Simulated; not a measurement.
# Sn4As3: a trial structure relaxed

The task: take a trial cell of Sn4As3 to zero force and stress.

Program: an electronic-structure code. Level of theory: DFT PBE, scalar-relativistic, plane waves, PAW. These are calculated values, not measurements.

## (1) The starting structure

It takes space group F-43m (No. 216, cubic). Conventional cell: a = 9.492 Å, b = 9.492 Å, c = 9.492 Å, α = 90.00°, β = 90.00°, γ = 90.00°. Sn (site symmetry 3m) has 1 As at 2.04 Å as nearest neighbours. Around As (site symmetry -43m) lie 12 Sn at 3.93 Å. As (site symmetry -43m) is surrounded by 12 Sn at 3.94 Å. As (site symmetry -43m) has 4 Sn at 2.04 Å as nearest neighbours.

Coordinates:

```cif
data_structure
_symmetry_space_group_name_H-M 'P 1'
_symmetry_Int_Tables_number 1
_cell_length_a 6.7118
_cell_length_b 6.7118
_cell_length_c 6.7118
_cell_angle_alpha 60.000
_cell_angle_beta 60.000
_cell_angle_gamma 60.000
_cell_volume 213.80
loop_
_atom_site_label
_atom_site_type_symbol
_atom_site_fract_x
_atom_site_fract_y
_atom_site_fract_z
_atom_site_occupancy
Sn1 Sn 0.87383 0.87383 0.87383 1
Sn2 Sn 0.87383 0.87383 0.37852 1
Sn3 Sn 0.87383 0.37852 0.87383 1
Sn4 Sn 0.37852 0.87383 0.87383 1
As1 As 0.50000 0.50000 0.50000 1
As2 As 0.25000 0.25000 0.25000 1
As3 As 0.75000 0.75000 0.75000 1
```

A structure generator made this guess: random cell by space group and Wyckoff sites (F-43m, No. 216). The dimensions are guesses.

## (2) Probe: one point on a coarse mesh

input.yaml reads:

```yaml
crystal:
  lattice:
    - [0.0, 4.74596458, 4.74596458]
    - [4.74596458, 0.0, 4.74596458]
    - [4.74596458, 4.74596458, 0.0]
  atoms:
    - { symbol: Sn, position: [0.87382768, 0.87382768, 0.87382768] }
    - { symbol: Sn, position: [0.87382768, 0.87382768, 0.37851696] }
    - { symbol: Sn, position: [0.87382768, 0.37851696, 0.87382768] }
    - { symbol: Sn, position: [0.37851696, 0.87382768, 0.87382768] }
    - { symbol: As, position: [0.5, 0.5, 0.5] }
    - { symbol: As, position: [0.25, 0.25, 0.25] }
    - { symbol: As, position: [0.75, 0.75, 0.75] }
basis:
  ecutwfc: 420
kpoints:
  mp_grid: { grid: [4, 4, 4] }
hamiltonian:
  xc: pbe
scf:
  occupations: { method: gaussian, width: 0.1 }
  lower_state_search: "off"
output:
  forces: true
  stress: true
  eigenvalues: true
```

Started as:

```sh
> dft run input.yaml --threads 1 --pin off --max-ram 2560MiB --backend cpu --events-out ev --progress --plain --runs-dir out
```

Standard output, cut to the lines that bear on the results:

```text
[...]
SCF converged after 9 iterations
Free energy (F): -38647.033307 eV
[...]
E sigma→0 (E₀):  -38647.014051 eV
Entropy (-TS):   -0.038512 eV (-5.502 meV/atom)
Fermi energy:    7.513930 eV
[...]
--- Forces (eV/Å), atoms counted from 1 ---
  atom   1  Sn     8.51932642     8.51932642     8.51932642
  atom   2  Sn    -8.51932642    -8.51932642     8.51932642
  atom   3  Sn    -8.51932642     8.51932642    -8.51932642
  atom   4  Sn     8.51932642    -8.51932642    -8.51932642
  atom   5  As    -0.00000000     0.00000000     0.00000000
  atom   6  As     0.00000000    -0.00000000    -0.00000000
  atom   7  As     0.00000000    -0.00000000     0.00000000
[...]
--- Stress (GPa, compression-positive) ---
       25.160199       0.000000       0.000000
       -0.000000      25.160199      -0.000000
        0.000000      -0.000000      25.160199
  P = ⅓ Tr σ = 25.1602 GPa (251.602 kbar)
--- Band table (eV; the first three rows and the last of 8) ---
[...]
```

It took 9 s on 1 thread of Intel Xeon Platinum 8259CL at 2.50GHz (Skylake/Cascade Lake), shared host; peak memory 0.49 GiB.

From the probe: pressure 25.2 GPa, largest force 14.76 eV/Å, gap on this mesh none (metal). A guess like this is first relaxed loosely on the coarse mesh.

## (3) Rough relaxation on the coarse mesh

Changes to input.yaml since step 2:

```diff
@@ -26 +26,6 @@
   eigenvalues: true
+relax:
+  adjacent_minimum: "off"
+  f_tol: 0.04
+  max_steps: 70
+  cell: { stress_tol: 0.4 }
```

Started as:

```sh
> dft run input.yaml --threads 1 --pin off --max-ram 2560MiB --backend cpu --events-out ev --progress --plain --runs-dir out
```

Standard output:

```text
Warning: RAYON_NUM_THREADS=1 ignored (pool sized by the plan → 1); use --threads N
Engine: dft, x86_64-unknown-linux-gnu
Pseudopotentials: kind: paw
Pseudopotential: Sn, paw, valence charge 14, recommended cutoff 420 eV (normal), Sn.paw
Pseudopotential: As, paw, valence charge 15, recommended cutoff 420 eV (normal), As.paw
Functional definition: PBE
  parameter kappa = 0.804
  parameter beta = 0.06672455060314922
  exchange = pbe_x(kappa = kappa, mu = beta*pi^2/3)
  correlation = pbe_c(beta = beta)
Crystal: 7 atoms, lattice volume = 213.798 Å³
Basis set: ecut = 420 eV, 4279 PW (Γ), exchange–correlation on 90×90×90 points (8 copies of the dense FFT grid, shifted against one another)
Bands: 61, of which v1, the nominal top of the filled ones, is band 51 counted from 1 (50 counted from 0)
Symmetry: 24 space group operations
Space group: F-43m (ITA 216), of the structure as read, at distance tolerance 6.0e-5 Å
k-points: 8 of 64 (time reversal used)
Non-local potential: Sn, projectors of the file, l = 0: 2, l = 1: 2, l = 2: 2, l = 3: 2
Non-local potential: As, projectors of the file, l = 0: 2, l = 1: 2, l = 2: 3, l = 3: 1
PAW form: soft (Blöchl's): semilocal exchange-correlation on the pseudo side does not see the compensation charge
PAW one-centre angular grid: Sn, 590 points (default); XC on 64 Gauss nodes
PAW one-centre angular grid: As, 590 points (default); XC on 64 Gauss nodes
Initial density: superposition of atomic densities (neutral atoms: chi_scale 0, normalization atom), corrected by the library's trained network
Initial wavefunctions: pseudopotential atomic-orbital guess
Functional: x = pbe(κ = 0.804, μ = 0.2195149727645171), c = pbe(β = 0.06672455060314922)
SCF iter   1: F=—  HF=-38647.104807 eV  |F-HF|=—  |Δ(HF+E_count)|=         —  Δρ=7.28e-3  dr2=5.80e-1  ethr=1.77e-3  ⟨swp⟩=8.6  Hψ=2167  notcnv=0
preconditioner: auto → Kerker (q_TF=auto, 2.408 Å⁻¹)  [metal: Δε(μ)=0.088 eV  Ē_g=6.926 eV  σ=0.100 eV  W_gap=0.44  n_scr=58 (ndim 8)  ℏωp=13.7 eV  f_vac=0.000  D(μ)=7.08/eV (n_scr^D=58)]
SCF iter   2: F=—  HF=-38647.059643 eV  |F-HF|=—  |Δ(HF+E_count)|=   4.52e-2  Δρ=4.33e-3  dr2=2.11e-1  ethr=5.74e-4  ⟨swp⟩=1.0  Hψ=568  notcnv=0  defer=1
SCF iter   3: F=—  HF=-38647.033863 eV  |F-HF|=—  |Δ(HF+E_count)|=   2.58e-2  Δρ=7.74e-4  dr2=1.95e-3  ethr=2.09e-4  ⟨swp⟩=1.5  Hψ=480  notcnv=0  defer=1
SCF iter   4: F=—  HF=-38647.033384 eV  |F-HF|=—  |Δ(HF+E_count)|=   4.79e-4  Δρ=4.88e-4  dr2=1.00e-3  ethr=1.93e-6  ⟨swp⟩=2.1  Hψ=881  notcnv=0  defer=1
SCF iter   5: F=—  HF=-38647.033364 eV  |F-HF|=—  |Δ(HF+E_count)|=   1.91e-5  Δρ=1.81e-4  dr2=2.42e-4  ethr=9.90e-7  ⟨swp⟩=2.0  Hψ=879  notcnv=0  defer=1
SCF iter   6: F=—  HF=-38647.033306 eV  |F-HF|=—  |Δ(HF+E_count)|=   5.87e-5  Δρ=8.95e-5  dr2=5.24e-5  ethr=2.40e-7  ⟨swp⟩=2.0  Hψ=841  notcnv=0  defer=1
SCF iter   7: F=—  HF=-38647.033308 eV  |F-HF|=—  |Δ(HF+E_count)|=   1.85e-6  Δρ=3.39e-5  dr2=5.22e-6  ethr=5.19e-8  ⟨swp⟩=3.0  Hψ=905  notcnv=0  defer=1
SCF iter   8: F=—  HF=-38647.033307 eV  |F-HF|=—  |Δ(HF+E_count)|=   3.93e-7  Δρ=1.46e-5  dr2=9.17e-7  ethr=5.17e-9  ⟨swp⟩=2.0  Hψ=878  notcnv=0  defer=1
SCF iter   9: F=-38647.033307 eV  HF=-38647.033307 eV  |F-HF|=2.17e-8  |Δ(HF+E_count)|=   2.99e-8  Δρ=4.77e-6  dr2=6.84e-8  ethr=9.90e-11  ⟨swp⟩=11.4  Hψ=2502  notcnv=0
SCF 1 converged in 9 iterations: F = -38647.033307 eV  dr2 = 6.84e-8
relax step   1: F+E_penalty+E_count = -38647.03330721 eV  Δ(F+E_penalty+E_count) = +0.000e0 eV  max|allowed force component| = 8.519e0 eV/Å  Δτ_max = 0.0000 Å  P = +25.160 GPa  Ω = 213.798 Å³  (9 SCF iters, dr2 threshold 1.00e-7 eV, accepted)
Crystal: 7 atoms, lattice volume = 221.062 Å³
Basis set: ecut = 420 eV, 4285 PW (Γ), exchange–correlation on 90×90×90 points (8 copies of the dense FFT grid, shifted against one another)
Initial density: handed on by an earlier stage of this run
Initial wavefunctions: those handed on with the density
iter 1 solved again at ethr=1.07e-3 eV; its pass at ethr=3.10e-3 eV (dr2=1.08e0 eV) is discarded
SCF iter   1: F=—  HF=-38655.528083 eV  |F-HF|=—  |Δ(HF+E_count)|=         —  Δρ=1.44e-2  dr2=1.07e0  ethr=1.07e-3  ⟨swp⟩=1.1  Hψ=2524  notcnv=0
preconditioner: auto → Kerker (q_TF=auto, 2.394 Å⁻¹)  [metal: Δε(μ)=0.044 eV  Ē_g=7.278 eV  σ=0.100 eV  W_gap=0.24  n_scr=58 (ndim 8)  ℏωp=13.9 eV  f_vac=0.000  D(μ)=9.39/eV (n_scr^D=64)]
SCF iter   2: F=—  HF=-38655.415490 eV  |F-HF|=—  |Δ(HF+E_count)|=   1.13e-1  Δρ=8.12e-3  dr2=3.57e-1  ethr=1.06e-3  ⟨swp⟩=2.4  Hψ=554  notcnv=0
SCF iter   3: F=—  HF=-38655.374471 eV  |F-HF|=—  |Δ(HF+E_count)|=   4.10e-2  Δρ=1.74e-3  dr2=2.19e-2  ethr=3.53e-4  ⟨swp⟩=2.0  Hψ=976  notcnv=0
SCF iter   4: F=—  HF=-38655.366826 eV  |F-HF|=—  |Δ(HF+E_count)|=   7.64e-3  Δρ=8.05e-4  dr2=2.08e-3  ethr=2.17e-5  ⟨swp⟩=2.0  Hψ=954  notcnv=0  defer=2
SCF iter   5: F=—  HF=-38655.366625 eV  |F-HF|=—  |Δ(HF+E_count)|=   2.01e-4  Δρ=1.91e-4  dr2=1.97e-4  ethr=2.06e-6  ⟨swp⟩=2.0  Hψ=566  notcnv=0  defer=2
SCF iter   6: F=—  HF=-38655.366565 eV  |F-HF|=—  |Δ(HF+E_count)|=   5.97e-5  Δρ=7.07e-5  dr2=1.74e-5  ethr=1.95e-7  ⟨swp⟩=2.1  Hψ=877  notcnv=0  defer=2
SCF iter   7: F=—  HF=-38655.366566 eV  |F-HF|=—  |Δ(HF+E_count)|=   1.49e-6  Δρ=2.64e-5  dr2=2.83e-6  ethr=1.72e-8  ⟨swp⟩=2.0  Hψ=875  notcnv=0  defer=2
SCF iter   8: F=-38655.366565 eV  HF=-38655.366565 eV  |F-HF|=1.45e-7  |Δ(HF+E_count)|=   1.17e-6  Δρ=1.13e-5  dr2=5.63e-7  ethr=6.93e-10  ⟨swp⟩=11.4  Hψ=2359  notcnv=0
SCF 2 converged in 8 iterations: F = -38655.366565 eV  dr2 = 5.63e-7
relax step   2: F+E_penalty+E_count = -38655.36656511 eV  Δ(F+E_penalty+E_count) = -8.333e0 eV  max|allowed force component| = 3.058e0 eV/Å  Δτ_max = 0.1978 Å  P = +9.396 GPa  Ω = 221.062 Å³  energy of the carried Pulay correction = -2.753e-3 eV  (8 SCF iters, dr2 threshold 7.00e-7 eV, accepted)
Crystal: 7 atoms, lattice volume = 228.255 Å³
Basis set: ecut = 420 eV, 4477 PW (Γ), exchange–correlation on 90×90×90 points (8 copies of the dense FFT grid, shifted against one another)
iter 1 solved again at ethr=1.79e-4 eV; its pass at ethr=3.10e-3 eV (dr2=1.81e-1 eV) is discarded
SCF iter   1: F=—  HF=-38657.184563 eV  |F-HF|=—  |Δ(HF+E_count)|=         —  Δρ=6.56e-3  dr2=1.83e-1  ethr=1.79e-4  ⟨swp⟩=1.1  Hψ=2305  notcnv=0
preconditioner: auto → Kerker (q_TF=auto, 2.382 Å⁻¹)  [metal: Δε(μ)=0.029 eV  Ē_g=7.156 eV  σ=0.100 eV  W_gap=0.16  n_scr=58 (ndim 8)  ℏωp=13.7 eV  f_vac=0.000  D(μ)=10.04/eV (n_scr^D=64)]
SCF iter   2: F=—  HF=-38657.164951 eV  |F-HF|=—  |Δ(HF+E_count)|=   1.96e-2  Δρ=3.77e-3  dr2=6.28e-2  ethr=1.79e-4  ⟨swp⟩=1.0  Hψ=488  notcnv=0
SCF iter   3: F=—  HF=-38657.157400 eV  |F-HF|=—  |Δ(HF+E_count)|=   7.55e-3  Δρ=8.20e-4  dr2=3.90e-3  ethr=6.22e-5  ⟨swp⟩=2.1  Hψ=866  notcnv=0
SCF iter   4: F=—  HF=-38657.155751 eV  |F-HF|=—  |Δ(HF+E_count)|=   1.65e-3  Δρ=3.57e-4  dr2=4.08e-4  ethr=3.86e-6  ⟨swp⟩=2.0  Hψ=892  notcnv=0
SCF iter   5: F=—  HF=-38657.155682 eV  |F-HF|=—  |Δ(HF+E_count)|=   6.88e-5  Δρ=8.97e-5  dr2=3.94e-5  ethr=4.04e-7  ⟨swp⟩=2.0  Hψ=553  notcnv=0
SCF iter   6: F=—  HF=-38657.155679 eV  |F-HF|=—  |Δ(HF+E_count)|=   3.85e-6  Δρ=2.68e-5  dr2=2.14e-6  ethr=3.90e-8  ⟨swp⟩=2.0  Hψ=898  notcnv=0
SCF iter   7: F=-38657.155679 eV  HF=-38657.155679 eV  |F-HF|=4.81e-7  |Δ(HF+E_count)|=   5.73e-7  Δρ=9.61e-6  dr2=4.17e-7  ethr=6.93e-10  ⟨swp⟩=9.0  Hψ=2667  notcnv=0
SCF 3 converged in 7 iterations: F = -38657.155679 eV  dr2 = 4.17e-7
relax step   3: F+E_penalty+E_count = -38657.15567872 eV  Δ(F+E_penalty+E_count) = -1.789e0 eV  max|allowed force component| = 9.912e-1 eV/Å  Δτ_max = 0.1062 Å  P = +4.830 GPa  Ω = 228.255 Å³  energy of the carried Pulay correction = -5.389e-3 eV  (7 SCF iters, dr2 threshold 7.00e-7 eV, accepted)
[... 12 lines left out ...]
relax step   4: F+E_penalty+E_count = -38657.59733395 eV  Δ(F+E_penalty+E_count) = -4.417e-1 eV  max|allowed force component| = 1.921e-1 eV/Å  Δτ_max = 0.0437 Å  P = +2.190 GPa  Ω = 240.782 Å³  energy of the carried Pulay correction = -9.783e-3 eV  (7 SCF iters, dr2 threshold 7.00e-7 eV, accepted)
[... 12 lines left out ...]
relax step   5: F+E_penalty+E_count = -38657.69815015 eV  Δ(F+E_penalty+E_count) = -1.008e-1 eV  max|allowed force component| = 1.429e-2 eV/Å  Δτ_max = 0.0105 Å  P = +0.571 GPa  Ω = 252.337 Å³  energy of the carried Pulay correction = -1.363e-2 eV  (7 SCF iters, dr2 threshold 7.00e-7 eV, accepted)
[... 12 lines left out ...]
relax step   6: F+E_penalty+E_count = -38657.70502032 eV  Δ(F+E_penalty+E_count) = -6.870e-3 eV  max|allowed force component| = 2.034e-2 eV/Å  Δτ_max = 0.0011 Å  P = -0.021 GPa  Ω = 257.482 Å³  energy of the carried Pulay correction = -1.528e-2 eV  (7 SCF iters, dr2 threshold 7.00e-7 eV, accepted)
Basis set: ecut = 420 eV, 5029 PW (Γ), exchange–correlation on 96×96×96 points (8 copies of the dense FFT grid, shifted against one another)
Initial wavefunctions: pseudopotential atomic-orbital guess (no wavefunctions were taken with the density)
iter 1 solved again at ethr=8.88e-7 eV; its pass at ethr=3.10e-3 eV (dr2=8.97e-4 eV) is discarded
SCF iter   1: F=—  HF=-38657.714858 eV  |F-HF|=—  |Δ(HF+E_count)|=         —  Δρ=1.60e-4  dr2=1.03e-5  ethr=8.88e-7  ⟨swp⟩=3.1  Hψ=3189  notcnv=0
preconditioner: auto → Kerker (q_TF=auto, 2.334 Å⁻¹)  [metal: Δε(μ)=0.038 eV  Ē_g=6.746 eV  σ=0.100 eV  W_gap=0.20  n_scr=58 (ndim 8)  ℏωp=12.9 eV  f_vac=0.000  D(μ)=10.43/eV (n_scr^D=64)]
SCF iter   2: F=—  HF=-38657.715024 eV  |F-HF|=—  |Δ(HF+E_count)|=   1.66e-4  Δρ=8.52e-5  dr2=3.77e-6  ethr=1.02e-8  ⟨swp⟩=2.0  Hψ=885  notcnv=0
SCF iter   3: F=—  HF=-38657.715047 eV  |F-HF|=—  |Δ(HF+E_count)|=   2.30e-5  Δρ=1.77e-5  dr2=4.12e-7  ethr=3.74e-9  ⟨swp⟩=2.0  Hψ=614  notcnv=0
SCF iter   4: F=—  HF=-38657.715048 eV  |F-HF|=—  |Δ(HF+E_count)|=   1.43e-6  Δρ=2.74e-6  dr2=3.12e-8  ethr=4.07e-10  ⟨swp⟩=2.0  Hψ=894  notcnv=0
SCF iter   5: F=—  HF=-38657.715048 eV  |F-HF|=—  |Δ(HF+E_count)|=  3.06e-10  Δρ=1.65e-6  dr2=9.29e-9  ethr=3.09e-11  ⟨swp⟩=2.0  Hψ=891  notcnv=0
SCF iter   6: F=-38657.715048 eV  HF=-38657.715048 eV  |F-HF|=7.28e-11  |Δ(HF+E_count)|=   1.73e-8  Δρ=4.35e-7  dr2=1.10e-9  ethr=4.44e-12  ⟨swp⟩=6.4  Hψ=1682  notcnv=0
SCF 7 converged in 6 iterations: F = -38657.715048 eV  dr2 = 1.10e-9
relax step   7: F+E_penalty+E_count = -38657.71504816 eV  Δ(F+E_penalty+E_count) = -1.003e-2 eV  max|allowed force component| = 2.075e-2 eV/Å  Δτ_max = 0.0000 Å  P = -0.026 GPa  Ω = 257.482 Å³  stress off target by 2.55e-2 GPa  SCF on the basis re-selected at this cell (its energy is not comparable with the rows above)  (6 SCF iters)
basis re-selected at this cell: Δ(F+E_penalty+E_count) = -1.003e-2 eV, ΔP = -0.005 GPa vs the last step (what re-selecting the basis moved, of the pressure what is left beyond the Pulay correction that the steps carried, after the strain that the cell walked since its last selection, with what the two solves' SCF thresholds leave and, on support functions, any second-order correction that the steps lacked; it is no measure of the basis error at this ecutwfc). The dense FFT grid was sized anew with the basis: this SCF ran on 48×48×48 points, the steps before it on 45×45×45, so part of this shift can come from that change (see relax.cell in the input reference). This SCF's stress stands 2.55e-2 GPa from its target on what of the cell is left free (relax.cell.stress_tol is 4.00e-1 GPa) and its largest allowed force component is 2.07e-2 eV/Å (relax.f_tol is 4.00e-2 eV/Å): within both
SCF converged after 6 iterations
Free energy (F): -38657.715048 eV
Harris-Foulkes:  -38657.715048 eV  (|F-HF|=7.28e-11)
Internal energy: -38657.662884 eV  (E = F + TS)
E sigma→0 (E₀):  -38657.688966 eV
Entropy (-TS):   -0.052164 eV (-7.452 meV/atom)
Fermi energy:    5.517715 eV
--- Per-component energies (eV) ---
  E_band       = -1526.763243
  E_kinetic    = 1041.951340
  E_local      = -11508.247042  (includes V_loc(G=0)·N_el)
  E_nonlocal   = -2143.841410
  E_hartree    = 6202.530258
  E_xc         = -1760.101998
  E_vxc        = -610.268670  (∫ρ·V_xc dr)
  E_paw        = -22042.373021  (= ΣΔE_a)
  E_vpaw       = -711.416757  (= ΣTr[D̂ρ^β])
  E_aug_tail   = 0.000021  (compensation charges beyond the density's cutoff)
  E_ewald      = -8447.581032
  E_smearing   = -0.052164  (= −TS)
  E_closure    = 0.000000  (closes the sum)
  Σ components = -38657.715048   (vs F -38657.715048, Δ=0.00e0)
--- Forces (eV/Å), atoms counted from 1 ---
  atom   1  Sn     0.02074922     0.02074922     0.02074922
  atom   2  Sn    -0.02074922    -0.02074922     0.02074922
  atom   3  Sn    -0.02074922     0.02074922    -0.02074922
  atom   4  Sn     0.02074922    -0.02074922    -0.02074922
  atom   5  As     0.00000000     0.00000000     0.00000000
  atom   6  As    -0.00000000    -0.00000000    -0.00000000
  atom   7  As    -0.00000000    -0.00000000    -0.00000000
  max |Σ_I F_I| component: 1.95e-16 eV/Å
--- Stress (GPa, compression-positive) ---
       -0.025507      -0.000000       0.000000
       -0.000000      -0.025507      -0.000000
        0.000000      -0.000000      -0.025507
  P = ⅓ Tr σ = -0.0255 GPa (-0.255 kbar)
--- Band table (eV; the first three rows and the last of 8) ---
  k-point 0: bands = ["-30.5275", "-30.5275", "-30.5275", "-30.5155", "-30.5155", "-30.0196", "-30.0196", "-30.0196", "-30.0194", "-30.0194", "-29.9248", "-29.9248", "-29.9245", "-29.9245", "-29.9245", "-16.4496", "-16.3128", "-16.3128", "-16.3128", "-16.3003", "-16.3003", "-16.1952", "-16.1952", "-16.1952", "-16.1360", "-16.1360", "-16.1360", "-16.1343", "-16.1343", "-16.1343", "-16.1281", "-16.1281", "-16.0427", "-16.0427", "-16.0427", "-6.7662", "-4.1072", "-3.6844", "-3.1474", "-1.1973", "-1.1973", "-1.1973", "2.0854", "2.0854", "2.0854", "4.7004", "4.7004", "4.7004", "4.8137", "4.8137", "5.7098", "5.7098", "5.7098", "5.9506", "8.4446", "8.4446", "8.4446", "9.4482", "9.4482", "9.4482", "10.3101"]
  k-point 1: bands = ["-30.5276", "-30.5275", "-30.5275", "-30.5155", "-30.5155", "-30.0196", "-30.0196", "-30.0196", "-30.0194", "-30.0194", "-29.9248", "-29.9248", "-29.9245", "-29.9245", "-29.9245", "-16.4352", "-16.3112", "-16.3091", "-16.3091", "-16.2974", "-16.2974", "-16.1953", "-16.1945", "-16.1945", "-16.1510", "-16.1373", "-16.1373", "-16.1360", "-16.1356", "-16.1356", "-16.1285", "-16.1285", "-16.0474", "-16.0474", "-16.0427", "-6.7179", "-4.1222", "-3.7372", "-3.4269", "-1.2541", "-1.2541", "-0.7523", "2.2699", "2.3113", "2.3113", "4.2243", "4.2243", "4.4466", "5.3173", "5.4469", "5.4469", "5.8629", "5.8629", "6.7184", "7.4940", "7.6971", "7.6971", "8.8090", "8.8090", "9.4860", "10.4233"]
  k-point 2: bands = ["-30.5276", "-30.5275", "-30.5275", "-30.5155", "-30.5155", "-30.0196", "-30.0196", "-30.0196", "-30.0194", "-30.0194", "-29.9248", "-29.9248", "-29.9245", "-29.9245", "-29.9245", "-16.4193", "-16.3086", "-16.3066", "-16.3066", "-16.2928", "-16.2928", "-16.1956", "-16.1936", "-16.1936", "-16.1699", "-16.1396", "-16.1396", "-16.1364", "-16.1364", "-16.1360", "-16.1290", "-16.1290", "-16.0522", "-16.0522", "-16.0427", "-6.6659", "-4.1395", "-3.8285", "-3.6090", "-1.3067", "-1.3067", "-0.2941", "2.2151", "2.5134", "2.5134", "4.4220", "4.4220", "4.8005", "4.9705", "4.9705", "5.1490", "6.0284", "6.5283", "6.5283", "7.1318", "7.1318", "7.8171", "8.4535", "8.4535", "9.5251", "10.3427"]
  k-point 7: bands = ["-30.5276", "-30.5275", "-30.5275", "-30.5155", "-30.5155", "-30.0196", "-30.0196", "-30.0196", "-30.0194", "-30.0194", "-29.9248", "-29.9248", "-29.9245", "-29.9245", "-29.9245", "-16.4055", "-16.3129", "-16.3025", "-16.2979", "-16.2966", "-16.2923", "-16.1945", "-16.1942", "-16.1935", "-16.1725", "-16.1451", "-16.1430", "-16.1379", "-16.1369", "-16.1358", "-16.1296", "-16.1289", "-16.0527", "-16.0509", "-16.0502", "-6.6324", "-4.0479", "-3.8799", "-3.8276", "-1.3952", "-1.3906", "0.5443", "1.0532", "3.2843", "3.3111", "4.3319", "4.3498", "4.5155", "4.6582", "5.4159", "5.5715", "6.2974", "6.3261", "6.3886", "6.4249", "6.7021", "7.4047", "7.7331", "7.7862", "10.0065", "10.8540"]
--- Relaxed structure (6 steps of the walk, 6 accepted, 1 SCFs on fresh bases) ---
  F+E_penalty+E_count = -38657.71504816 eV   max|allowed force component| = 2.075e-2 eV/Å   (the final SCF, on the basis selected at the relaxed cell)
  cell:  # Å, volume = 257.4821 Å³
    - [8.237406479746178e-33, 5.049391048746753, 5.049391048746753]
    - [5.049391048746753, 2.9717378758335276e-34, 5.049391048746753]
    - [5.049391048746753, 5.049391048746753, 2.641044915515345e-33]
  atoms:
    - { symbol: Sn, position: [0.8955434377778757, 0.8955434377778757, 0.8955434377778757] }
    - { symbol: Sn, position: [0.8955434377778757, 0.8955434377778757, 0.3133696866663729] }
    - { symbol: Sn, position: [0.8955434377778757, 0.3133696866663729, 0.8955434377778757] }
    - { symbol: Sn, position: [0.3133696866663729, 0.8955434377778757, 0.8955434377778757] }
    - { symbol: As, position: [0.49999999999999994, 0.49999999999999994, 0.49999999999999994] }
    - { symbol: As, position: [0.24999999999999997, 0.24999999999999997, 0.24999999999999997] }
    - { symbol: As, position: [0.75, 0.75, 0.75] }
```

It took 66 s on 1 thread of Intel Xeon Platinum 8259CL at 2.50GHz (Skylake/Cascade Lake), shared host; peak memory 0.55 GiB.

Relaxation path:

```
step  energy from step 1 (eV/cell)  largest force component (eV/Å)  pressure (GPa)  volume (Å³)
   1                        0.0000                          8.5193           25.16       213.80
   2                       -8.3333                          3.0576            9.40       221.06
   3                      -10.1224                          0.9912            4.83       228.26
   4                      -10.5640                          0.1921            2.19       240.78
   5                      -10.6648                          0.0143            0.57       252.34
   6                      -10.6717                          0.0203           -0.02       257.48
   7                      -10.6817                          0.0207           -0.03       257.48
```

Step 1 is the start. Step 7 repeats the geometry before it on a plane-wave basis chosen anew for that cell, so its energy need not be comparable with the rows above.

Lengths and angles in the start's conventional setting:

|  | before | after | change |
| --- | --- | --- | --- |
| a (Å) | 9.492 | 10.099 | +6.4 % |
| b (Å) | 9.492 | 10.099 | +6.4 % |
| c (Å) | 9.492 | 10.099 | +6.4 % |
| volume (Å³/atom) | 30.54 | 36.78 | +20.4 % |
| shortest distance (Å) | 2.036 | 2.546 | +25.1 % |
| space group (0.01 Å) | F-43m | F-43m | same |

Forces and stress were held to the start's 24 operations: a distortion of lower symmetry was not tested.

[end of part 1 of 2]
